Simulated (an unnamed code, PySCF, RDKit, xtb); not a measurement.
# CH4AlClSi+: a search for the lowest isomer, part 2 of 2

Task: start from the formula CH4AlClSi+ (charge +1, odd number of electrons), draw up candidate structures, narrow them down in stages, and characterise the one that lies lowest at 298.15 K.

xtb, the unnamed code and PySCF; isolated molecules. The steps go on from the part before.

**12. c788c at CCSD(T)/def2-SVP**

Contents of input.yaml:

```yaml
crystal:
  periodic: [false, false, false]
  atoms:
    - {symbol: C, position_ang: [1.736548, 1.842751, 1.205911]}
    - {symbol: Al, position_ang: [-1.554574, 3.392109, 1.615655]}
    - {symbol: Cl, position_ang: [-3.174458, 4.486344, 1.035723]}
    - {symbol: Si, position_ang: [0.048254, 1.639562, 1.957745]}
    - {symbol: H, position_ang: [1.698413, 2.170321, 0.157768]}
    - {symbol: H, position_ang: [2.331924, 2.557677, 1.797960]}
    - {symbol: H, position_ang: [2.241302, 0.862935, 1.250257]}
    - {symbol: H, position_ang: [-0.030587, 1.218570, 3.385271]}
basis:
  gaussian:
    orbitals: def2-SVP
total_charge: 1
magnetization:
  spin_polarized: true
  initial_magnetization: 1
correlation:
  method: ccsd_t
  frozen_orbitals: {Si: 5, C: 1, H: 0, Al: 5, Cl: 5}
scf:
  omitted_lower_state_checks: [cluster_reference]
```

The run is started by

```
$ dft run input.yaml --threads 2 --pin off --max-ram 4350MiB --events-out events.jsonl --progress --plain --runs-dir runs
```

The log of the run (excerpt; [...] marks lines left out):

```text
Warning: RAYON_NUM_THREADS=2 ignored (pool sized by the plan → 2); use --threads N
Functional definition: HF
  name "HF"
[...]
838 factors; integrals over basis functions are off by at most 1.3e-3 eV
[...]
mean field -28027.61400579 eV, -1029.9958169136 hartree, gradient 2.5e-6 eV, S^2 0.768730; 0 other end points of the search recorded, 0 dependent functions left out
16 core orbitals not correlated: weight in the atoms' cores, before any rotation towards them, 1.000 or more for the frozen orbitals, at most 0.000 for the correlated occupied ones
reference -28027.61400579 eV, -1029.9958169136 hartree; 11, 10 occupied and 61, 62 virtual orbitals, 838 factors
second order -10.76551270 eV of doubles, -0.00000000 eV of singles
cycle   1  -11.72662873 eV  change   -9.6e-1 eV  update   8.5e-2
[...]
cycle  11  -12.14031015 eV  change   -5.6e-6 eV  update   1.3e-5
perturbative correction -0.35431987 eV, -0.0130210151 hartree
Total energy: -28040.10863581 eV, -1030.4549860979 hartree
Checks for a lower state left out: cluster_reference
```

Run time: 6 s. Hardware: 2 threads of Arm Neoverse V2, shared host.

**13. Free energies and the winner**

Energies in kcal/mol from c454d; G adds the thermal terms to the CCSD(T)/def2-SVP + MP2/def2-TZVPP - MP2/def2-SVP energy.

```csv
label,SMILES,spin,PBE0-D3(BJ)/def2-SVP,HF/def2-SVP,MP2/def2-SVP,CCSD(T)/def2-SVP + MP2/def2-TZVPP - MP2/def2-SVP,G,share at equilibrium,T1
c454d,[CH2]1[Al][Cl][SiH2]1 ‡,doublet,0.0,0.0,0.0,0.0,0.0,100.0 %,0.014
c788c,C[SiH+][Al][Cl],doublet,6.0,5.9,7.7,8.3,7.4,< 0.1 %,0.015
c388b,[Cl][Al]1[CH2][SiH2]1 ‡,doublet,16.5,18.7,16.5,16.6,14.8,< 0.1 %,0.015
```

‡ marks the bonded skeleton alone, with all bonds drawn single: no Lewis structure was assigned that passes a check against the bond lengths.

Lowest found: c454d, `[CH2]1[Al][Cl][SiH2]1` ‡, a doublet of point group Cs. Bond lengths: C1–Al2 1.982 Å, Al2–Cl3 2.353 Å, C1–Si4 1.862 Å, Cl3–Si4 2.246 Å, Si4–H5 1.479 Å, Si4–H6 1.479 Å, C1–H7 1.104 Å, C1–H8 1.104 Å. Some angles: C1–Al2–Cl3 88.5°, Al2–C1–Si4 98.3°, Al2–Cl3–Si4 78.4°, C1–Si4–Cl3 94.9°, Al2–C1–H7 111.5°, Al2–C1–H8 111.6°, Si4–C1–H7 113.6°, Si4–C1–H8 113.6°, C1–Si4–H5 117.1°, C1–Si4–H6 117.1°.

```xyz
8

C    -2.5009   -0.2900    0.3232
Al   -1.0074   -1.5307    0.7212
Cl    0.4560    0.3114    0.6635
Si   -1.5198    1.2896    0.2325
H    -1.6639    2.2380    1.3579
H    -1.3061    1.8739   -1.1090
H    -3.2572   -0.2953    1.1276
H    -3.0053   -0.5526   -0.6232
```

‡ marks the bonded skeleton alone, with all bonds drawn single: no Lewis structure was assigned that passes a check against the bond lengths.

**14. Density, orbitals and dipole (PBE0/def2-TZVPD)**

Contents of input.yaml:

```yaml
basis:
  gaussian:
    orbitals: def2-TZVPD
crystal:
  periodic: [false, false, false]
  atoms:
    - {symbol: C, position_ang: [-2.500873, -0.289989, 0.323231]}
    - {symbol: Al, position_ang: [-1.007353, -1.530677, 0.721228]}
    - {symbol: Cl, position_ang: [0.456046, 0.311409, 0.663482]}
    - {symbol: Si, position_ang: [-1.519817, 1.289559, 0.232542]}
    - {symbol: H, position_ang: [-1.663882, 2.238043, 1.357876]}
    - {symbol: H, position_ang: [-1.306103, 1.873898, -1.108962]}
    - {symbol: H, position_ang: [-3.257231, -0.295256, 1.127598]}
    - {symbol: H, position_ang: [-3.005286, -0.552604, -0.623161]}
total_charge: 1
magnetization:
  spin_polarized: true
  initial_magnetization: 1
hamiltonian:
  xc: {name: PBE0}
output:
  forces: true
  orbitals: {seedname: orbitals}
```

The run is started by

```
$ dft run input.yaml --threads 2 --pin off --max-ram 4350MiB --events-out events.jsonl --progress --plain --runs-dir runs
```

The log of the run (excerpt; [...] marks lines left out):

```text
Warning: RAYON_NUM_THREADS=2 ignored (pool sized by the plan → 2); use --threads N
[... 2 set-up lines as earlier in the session ...]
[...]
1276 factors; their error is unknown
[...]
mean field -28082.48491117 eV, -1032.0122854937 hartree, gradient 2.9e-5 eV, S^2 0.753690; 0 other end points of the search recorded, 0 dependent functions left out
[...]
reference -28082.48494877 eV, -1032.0122868752 hartree; 27, 26 occupied and 178, 179 virtual orbitals, 1276 factors
[...]
Atom 3 at    -1.519817     1.289559     0.232542 Å, force     0.165326    -0.296329     0.067654 eV/Å
Atom 4 at    -1.663882     2.238043     1.357876 Å, force     0.019535    -0.072020    -0.100208 eV/Å
Atom 5 at    -1.306103     1.873898    -1.108962 Å, force    -0.012152    -0.039781     0.117871 eV/Å
Atom 6 at    -3.257231    -0.295256     1.127598 Å, force     0.230634    -0.004400    -0.220616 eV/Å
Atom 7 at    -3.005286    -0.552604    -0.623161 Å, force     0.160518     0.067324     0.267525 eV/Å
Dipole moment:    -0.396910    -0.436136     0.006386 e Å
```

Wall time 11 s (2 threads of Arm Neoverse V2, shared host); peak memory 0.69 GiB.

**15. Frequencies after a tight-binding relaxation (GFN2-xTB)**

Contents of start.xyz:

```xyz
8
c454d
C     -2.500873    -0.289989     0.323231
Al    -1.007353    -1.530677     0.721228
Cl     0.456046     0.311409     0.663482
Si    -1.519817     1.289559     0.232542
H     -1.663882     2.238043     1.357876
H     -1.306103     1.873898    -1.108962
H     -3.257231    -0.295256     1.127598
H     -3.005286    -0.552604    -0.623161
```

The run is started by

```
$ xtb start.xyz --gfn 2 --ohess tight --chrg 1 --uhf 1
```

The log of the run (excerpt; [...] marks lines left out):

```text
[...]
         ::                     SUMMARY                     ::
         :::::::::::::::::::::::::::::::::::::::::::::::::::::
         :: total energy             -11.108759267262 Eh    ::
         :: gradient norm              0.000053623761 Eh/a0 ::
         :: HOMO-LUMO gap              0.804304808529 eV    ::
         ::.................................................::
         :: SCC energy               -11.191924507359 Eh    ::
         :: -> isotropic ES            0.106632596042 Eh    ::
         :: -> anisotropic ES         -0.018569691482 Eh    ::
         :: -> anisotropic XC         -0.015865666691 Eh    ::
         :: -> dispersion             -0.004342425172 Eh    ::
         :: repulsion energy           0.083165240098 Eh    ::
         :: add. restraining           0.000000000000 Eh    ::
         :: total charge               1.000000000000 e     ::
         :::::::::::::::::::::::::::::::::::::::::::::::::::::
[...]
          | TOTAL ENERGY              -11.108759267251 Eh   |
          | TOTAL ENTHALPY            -11.059763731725 Eh   |
          | TOTAL FREE ENERGY         -11.100262126171 Eh   |
          | GRADIENT NORM               0.000053963243 Eh/α |
[...]
```

**16. Electronic excitations (TD-CAM-B3LYP/def2-SVPD)**

Contents of input.xyz:

```xyz
8

C     -2.500873    -0.289989     0.323231
Al    -1.007353    -1.530677     0.721228
Cl     0.456046     0.311409     0.663482
Si    -1.519817     1.289559     0.232542
H     -1.663882     2.238043     1.357876
H     -1.306103     1.873898    -1.108962
H     -3.257231    -0.295256     1.127598
H     -3.005286    -0.552604    -0.623161
```

Contents of run.py:

```python
from pyscf import gto, dft, tdscf

molecule = gto.M(
    atom='input.xyz',
    basis='def2-svpd',
    verbose=3,
    max_memory=3100,
    charge=1,
    spin=1,
)

myscf = dft.UKS(molecule, xc='cam-b3lyp')
myscf = myscf.density_fit(auxbasis='def2-universal-jkfit')
myscf.grids.level = 2
myscf.max_cycle = 100
myscf.kernel()
if not myscf.converged:
    myscf = myscf.newton().run(myscf.mo_coeff, myscf.mo_occ)

energy = myscf.e_tot
print('Final energy', energy)

td = myscf.TDA()
td.nstates = 5
td.kernel()
td.analyze()
roots = td.e * 27.211386
osc = td.oscillator_strength()
print('state   eV      nm      f')
for i, (w, f) in enumerate(zip(roots, osc), 1):
    print('%3d %9.4f %8.1f %9.5f' % (i, w, 1239.842 / w, f))
```

The run is started by

```
$ OMP_NUM_THREADS=2 python run.py
```

The log of the run:

```text
WARN: HOMO -0.18743837956341 >= LUMO -0.187438379563411

converged SCF energy = -1032.05714767196  <S^2> = 0.75414823  2S+1 = 2.0041439
Final energy -1032.057147671964
Excitation energies (eV)
[3.23108    4.20694189 4.68176301 5.14089307 5.19952817]

** Excitation energies and oscillator strengths **
state   eV      nm      f
  1    3.2311    383.7   0.03806
  2    4.2069    294.7   0.06317
  3    4.6818    264.8   0.05264
  4    5.1409    241.2   0.01768
  5    5.1995    238.5   0.00345
```

The roots found:

```
excited state  energy (eV)  strength
            1        3.231    0.0381
            2        4.207    0.0632
            3        4.682    0.0526
            4        5.141    0.0177
            5        5.200    0.0034
```

**17. One electron fewer at the same geometry (PBE0/def2-TZVPD)**

input.yaml: that of step 14 with these lines changed.

```diff
@@ -1,4 +1 @@
-basis:
-  gaussian:
-    orbitals: def2-TZVPD
 crystal:
@@ -14,10 +11,5 @@
     - {symbol: H, position_ang: [-3.005286, -0.552604, -0.623161]}
-total_charge: 1
-magnetization:
-  spin_polarized: true
-  initial_magnetization: 1
-hamiltonian:
-  xc: {name: PBE0}
-output:
-  forces: true
-  orbitals: {seedname: orbitals}
+basis:
+  gaussian: {orbitals: def2-TZVPD}
+total_charge: 2
+hamiltonian: {xc: pbe0}
```

The run is started by

```
$ dft run input.yaml --threads 2 --pin off --max-ram 4350MiB --events-out events.jsonl --progress --plain --runs-dir runs
```

The log of the run (excerpt; [...] marks lines left out):

```text
Warning: RAYON_NUM_THREADS=2 ignored (pool sized by the plan → 2); use --threads N
[... 2 set-up lines as earlier in the session ...]
[...]
1276 factors; their error is unknown
[...]
mean field -28068.78805544 eV, -1031.5089353297 hartree, gradient 2.6e-5 eV, S^2 0.000000; 0 other end points of the search recorded, 0 dependent functions left out
reference -28068.78809235 eV, -1031.5089366861 hartree; 26, 26 occupied and 179, 179 virtual orbitals, 1276 factors
Total energy: -28068.78809235 eV, -1031.5089366861 hartree
```

It took 4.8 s on 2 threads of Arm Neoverse V2, shared host.

Difference from the parent: 13.70 eV. Only this spin of the product was run; a higher spin can lie lower.

**18. One electron more at the same geometry (PBE0/def2-TZVPD)**

Contents of input.yaml:

```yaml
crystal:
  periodic: [false, false, false]
  atoms:
    - symbol: C
      position_ang: [-2.500873, -0.289989, 0.323231]
    - symbol: Al
      position_ang: [-1.007353, -1.530677, 0.721228]
    - symbol: Cl
      position_ang: [0.456046, 0.311409, 0.663482]
    - symbol: Si
      position_ang: [-1.519817, 1.289559, 0.232542]
    - symbol: H
      position_ang: [-1.663882, 2.238043, 1.357876]
    - symbol: H
      position_ang: [-1.306103, 1.873898, -1.108962]
    - symbol: H
      position_ang: [-3.257231, -0.295256, 1.127598]
    - symbol: H
      position_ang: [-3.005286, -0.552604, -0.623161]
basis:
  gaussian: {orbitals: def2-TZVPD}
scf: {lower_state_search: "off"}
hamiltonian: {xc: {name: PBE0}}
```

The run is started by

```
$ dft run input.yaml --threads 2 --pin off --max-ram 4350MiB --events-out events.jsonl --progress --plain --runs-dir runs
```

The log of the run (excerpt; [...] marks lines left out):

```text
Warning: RAYON_NUM_THREADS=2 ignored (pool sized by the plan → 2); use --threads N
[... 2 set-up lines as earlier in the session ...]
[...]
1276 factors; their error is unknown
[...]
mean field -28089.10315449 eV, -1032.2555014496 hartree, gradient 1.3e-6 eV, S^2 0.000000; 0 other end points of the search recorded, 0 dependent functions left out
reference -28089.10319851 eV, -1032.2555030671 hartree; 27, 27 occupied and 178, 178 virtual orbitals, 1276 factors
Total energy: -28089.10319851 eV, -1032.2555030671 hartree
Checks for a lower state left out: stability, starts, cluster_reference, orbital_swaps, neighbouring_geometries, increment
```

Wall time 2.9 s (2 threads of Arm Neoverse V2, shared host).

Parent less the species with the added electron: 6.62 eV.

**19. The quartet at the same geometry (PBE0/def2-TZVPD)**

Contents of input.yaml:

```yaml
crystal:
  periodic: [false, false, false]
  atoms:
    - {symbol: C, position_ang: [-2.500873, -0.289989, 0.323231]}
    - {symbol: Al, position_ang: [-1.007353, -1.530677, 0.721228]}
    - {symbol: Cl, position_ang: [0.456046, 0.311409, 0.663482]}
    - {symbol: Si, position_ang: [-1.519817, 1.289559, 0.232542]}
    - {symbol: H, position_ang: [-1.663882, 2.238043, 1.357876]}
    - {symbol: H, position_ang: [-1.306103, 1.873898, -1.108962]}
    - {symbol: H, position_ang: [-3.257231, -0.295256, 1.127598]}
    - {symbol: H, position_ang: [-3.005286, -0.552604, -0.623161]}
basis:
  gaussian: {orbitals: def2-TZVPD}
total_charge: 1
magnetization: {spin_polarized: true, initial_magnetization: 3}
hamiltonian: {xc: pbe0}
```

The run is started by

```
$ dft run input.yaml --threads 2 --pin off --max-ram 4350MiB --events-out events.jsonl --progress --plain --runs-dir runs
```

The log of the run (excerpt; [...] marks lines left out):

```text
Warning: RAYON_NUM_THREADS=2 ignored (pool sized by the plan → 2); use --threads N
[... 2 set-up lines as earlier in the session ...]
[...]
1276 factors; their error is unknown
[...]
mean field -28077.28815741 eV, -1031.8213083153 hartree, gradient 3.5e-5 eV, S^2 3.754528; 4 other end points of the search recorded, 0 dependent functions left out
reference -28077.28819473 eV, -1031.8213096870 hartree; 28, 25 occupied and 177, 180 virtual orbitals, 1276 factors
Total energy: -28077.28819473 eV, -1031.8213096870 hartree
```

Run time: 14 s. Hardware: 2 threads of Arm Neoverse V2, shared host; peak memory 0.7 GiB.

It lies 5.20 eV above the doublet.

**20. Stability of the SCF solution (PBE0/def2-SVP)**

Contents of calc.py:

```python
from pyscf import gto, dft

molecule = gto.M(
    atom='''
C       -2.500873      -0.289989       0.323231
Al      -1.007353      -1.530677       0.721228
Cl       0.456046       0.311409       0.663482
Si      -1.519817       1.289559       0.232542
H       -1.663882       2.238043       1.357876
H       -1.306103       1.873898      -1.108962
H       -3.257231      -0.295256       1.127598
H       -3.005286      -0.552604      -0.623161
''',
    basis='def2-svp',
    charge=1,
    max_memory=3100,
    verbose=3,
    spin=1,
)

mf = dft.UKS(molecule, xc='pbe0')
mf = mf.density_fit(auxbasis='def2-universal-jkfit')
mf.max_cycle = 100
mf.grids.level = 3
mf.kernel()
if not mf.converged:
    mf = mf.newton().run(mf.mo_coeff, mf.mo_occ)

e_final = mf.e_tot
print('E = %.10f Eh' % e_final)
mo_i, mo_e, stable_i, stable_e = mf.stability(internal=True, external=True, return_status=True)
print('stable: internal', stable_i, 'external', stable_e)
```

The run is started by

```
$ OMP_NUM_THREADS=2 python calc.py
```

The log of the run:

```text
WARN: HOMO -0.189838876815606 >= LUMO -0.189838876815607

converged SCF energy = -1031.62195880293  <S^2> = 0.75321881  2S+1 = 2.0032162
E = -1031.6219588029 Eh
<class 'pyscf.df.df_jk.DFUKS'> wavefunction is stable in the internal stability analysis
<class 'pyscf.df.df_jk.DFUKS'> wavefunction is stable in the real -> complex stability analysis
<class 'pyscf.df.df_jk.DFUKS'> wavefunction has an UHF/UKS -> GHF/GKS instability
stable: internal True external False
```

The stability test raises a flag; for an open shell a flag towards a general spinor solution can be the free rotation of the spin.

**21. Results**

This closing draws on all 2 parts.

```
                                                       quantity                                                                               value
                                         lowest structure found                                                [CH2]1[Al][Cl][SiH2]1 ‡, doublet, Cs
                                                  next finalist                                  C[SiH+][Al][Cl], doublet, 7.4 kcal/mol higher in G
                      share at equilibrium, among the finalists                                                                             100.0 %
                                                         funnel  87 starts, 55 minima at GFN2-xTB, 7 screening runs, 2 rescued, 4 relaxed, 3 ranked
harmonic wavenumbers, lowest and highest (PBE0-D3(BJ)/def2-SVP)                                                                    80 and 3154 cm⁻¹
                            rotational constants, same geometry                                                         0.135, 0.1292, 0.06861 cm⁻¹
           HOMO energy (highest over α and β) (PBE0/def2-TZVPD)                                                                           -11.65 eV
            LUMO energy (lowest over α and β) (PBE0/def2-TZVPD)                                                                            -8.37 eV
                     lowest excitation (TD-CAM-B3LYP/def2-SVPD)                                                                 3.23 eV (f = 0.038)
                   strongest of the states computed, same level                                                                 4.21 eV (f = 0.063)
   vertical ionisation energy (to the singlet ion of charge +2)                                                                            13.70 eV
                 vertical recombination energy (electron added)                                                                             6.62 eV
                                  vertical quartet less doublet                                                                            +5.20 eV
```

In words: `[CH2]1[Al][Cl][SiH2]1` ‡ comes out lowest. Among the finalists first place is clear (7.4 kcal/mol); structures outside the list aren't covered. PBE0-D3(BJ)/def2-SVP, HF/def2-SVP and MP2/def2-SVP already put its bonding pattern lowest among the structures in one piece. The stability test raises a flag; for an open shell a flag towards a general spinor solution can be the free rotation of the spin. Lowest found is not proven lowest: the search is finite, and each finalist counts with one conformer. Patterns outside the rules of the enumeration were met only by chance.

‡ marks the bonded skeleton alone, with all bonds drawn single: no Lewis structure was assigned that passes a check against the bond lengths.
